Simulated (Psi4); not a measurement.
**InF (SMILES [F][In]): B3LYP/def2-TZVP (core potential, sweep point 3)**

What is the vertical singlet–triplet gap of InF at B3LYP/def2-TZVP (core potential, sweep point 3)? 

The results are computed with Psi4 1.11.

4 further runs of the same task are left out: 4 set aside as unsound or not needed.

## (1) The system as given

InF: 2 atoms, total charge 0, spin state singlet. As SMILES, `[F][In]`. Geometry: relaxed at PBE0-D4/def2-TZVP.

Bond lengths: F1–In2 1.994 Å.

## (2) The energy at B3LYP/def2-TZVP (core potential, sweep point 3)

input.inp reads:

```
memory 1600 MB

molecule {
  F      0.00000000     0.00000000     0.03006554
  In     0.00000000     0.00000000     3.79755583
  units au
  symmetry c1
}

set {
  puream               true
  scf_type             pk
  dft_radial_points    99
  dft_spherical_points 590
  d_convergence        0.0001
  e_convergence        0.0001
}

e, wfn = energy("b3lyp/def2-TZVP", return_wfn=True)
```

Run with:

```bash
psi4 input.inp input.out -n 1
```

input.out:

```text
[...]
    !!!  WARNING: ECP capability is in beta. Please check occupations closely.  !!!
[...]
  Running in c1 symmetry.
[...]
  Nuclear repulsion =   50.166021794843168
[...]
  Multiplicity = 1
[...]
  Nalpha       = 15
  Nbeta        = 15
[...]
    Number of basis functions: 81
[...]
   @RKS iter   1:  -289.95214769232348   -9.60763e-01   9.44148e-03 DIIS/ADIIS
[...]
   @RKS iter   7:  -290.15930757485125   -1.53467e-05   9.47739e-06 DIIS
[...]
    Orbital Energies [Eh]
    ---------------------
    Doubly Occupied:
       1A    -24.582132     2A     -4.668941     3A     -3.072971
       4A     -3.072971     5A     -3.064033     6A     -1.069376
       7A     -0.761576     8A     -0.761576     9A     -0.754347
      10A     -0.754347    11A     -0.749642    12A     -0.398756
      13A     -0.337126    14A     -0.337125    15A     -0.272931
[...]
  @RKS Final Energy:  -290.15930757485125
   => Energetics <=
    Nuclear Repulsion Energy =             50.1660217948431679
    One-Electron Energy =                -575.6379182872823321
    Two-Electron Energy =                 257.4305695584604905
    DFT Exchange-Correlation Energy =     -22.1179806408725455
    Empirical Dispersion Energy =           0.0000000000000000
    VV10 Nonlocal Energy =                  0.0000000000000000
    Total Energy =                       -290.1593075748512547
[...]
 Multipole Moments:
 ------------------------------------------------------------------------------------
     Multipole            Electronic (a.u.)      Nuclear  (a.u.)        Total (a.u.)
 ------------------------------------------------------------------------------------
 L = 1.  Multiply by 2.5417464519 to convert [e a0] to [Debye]
 Dipole X            :         -0.0000085            0.0000000           -0.0000085
 Dipole Y            :          0.0000037            0.0000000            0.0000037
 Dipole Z            :         19.1510753          -17.8711737            1.2799016
 Magnitude           :                                                    1.2799016
[...]
```

It took 6.6 s on 1 thread of Intel Xeon at 2.70GHz, shared host; peak memory 0.52 GiB.

## (3) The triplet, same level

job.inp reads:

```
memory 1600 mb

molecule geom {
  0 3
  F      0.00000000     0.00000000     0.03006554
  In     0.00000000     0.00000000     3.79755583
  units bohr
  symmetry c1
}

set reference uks
set puream true
set scf_type pk
set dft_radial_points 99
set dft_spherical_points 590
set d_convergence 0.0001
set e_convergence 0.0001
set maxiter 100

energy_value, wavefunction = energy('b3lyp/def2-TZVP', return_wfn=True)
print_variables()
```

Run with:

```bash
psi4 -i job.inp -o job.out -n 1
```

job.out:

```text
[...]
    !!!  WARNING: ECP capability is in beta. Please check occupations closely.  !!!
[...]
  Running in c1 symmetry.
[...]
  Nuclear repulsion =   50.166021794843168
[...]
  Multiplicity = 3
[...]
  Nalpha       = 16
  Nbeta        = 14
[...]
    Number of basis functions: 81
[...]
   @UKS iter   1:  -289.83846971748011   -8.47085e-01   8.54903e-03 DIIS/ADIIS
[...]
   @UKS iter   7:  -290.01395515784679   -6.51441e-05   1.86332e-05 DIIS
[...]
   @S^2 Observed:                2.003712247E+00
[...]
    Orbital Energies [Eh]
    ---------------------
    Alpha Occupied:
       1A    -24.650458     2A     -4.710588     3A     -3.117193
       4A     -3.110163     5A     -3.107434     6A     -1.133207
       7A     -0.802951     8A     -0.802573     9A     -0.798827
      10A     -0.794070    11A     -0.792967    12A     -0.460835
      13A     -0.391592    14A     -0.390258    15A     -0.334387
      16A     -0.142521
    Alpha Virtual:
      17A     -0.094459    18A     -0.029193    19A      0.064103
      20A      0.068689    21A      0.085241    22A      0.132940
      23A      0.137439    24A      0.142710    25A      0.169113
[...]
  @UKS Final Energy:  -290.01395515784679
   => Energetics <=
    Nuclear Repulsion Energy =             50.1660217948431679
    One-Electron Energy =                -574.2628163994588704
    Two-Electron Energy =                 256.1535241731128849
    DFT Exchange-Correlation Energy =     -22.0706847263439272
    Empirical Dispersion Energy =           0.0000000000000000
    VV10 Nonlocal Energy =                  0.0000000000000000
    Total Energy =                       -290.0139551578467945
[...]
 Multipole Moments:
 ------------------------------------------------------------------------------------
     Multipole            Electronic (a.u.)      Nuclear  (a.u.)        Total (a.u.)
 ------------------------------------------------------------------------------------
 L = 1.  Multiply by 2.5417464519 to convert [e a0] to [Debye]
 Dipole X            :         -0.0000008            0.0000000           -0.0000008
 Dipole Y            :          0.0000023            0.0000000            0.0000023
 Dipole Z            :         18.9602538          -17.8711737            1.0890801
 Magnitude           :                                                    1.0890801
[...]
```

Run time: 6.9 s. Hardware: 1 thread of Intel Xeon at 2.70GHz, shared host; peak memory 0.52 GiB.

## (4) Summary of results

At B3LYP/def2-TZVP (core potential, sweep point 3):

| quantity | value |
| --- | --- |
| singlet: total energy | -290.15931 Eh |
| singlet: dipole moment | 3.25 D |
| singlet: HOMO energy | -7.43 eV |
| singlet: LUMO energy | -1.84 eV |
| singlet: HOMO–LUMO gap | 5.59 eV |
| triplet: total energy | -290.01396 Eh |
| triplet: dipole moment | 2.77 D |
| triplet: HOMO energy (highest over α and β) | -3.88 eV |
| triplet: ⟨S²⟩ | 2.004 |
| vertical energy of the triplet above the singlet | 3.955 eV |

At this shape the triplet lies 3.96 eV (91 kcal/mol) above the singlet.
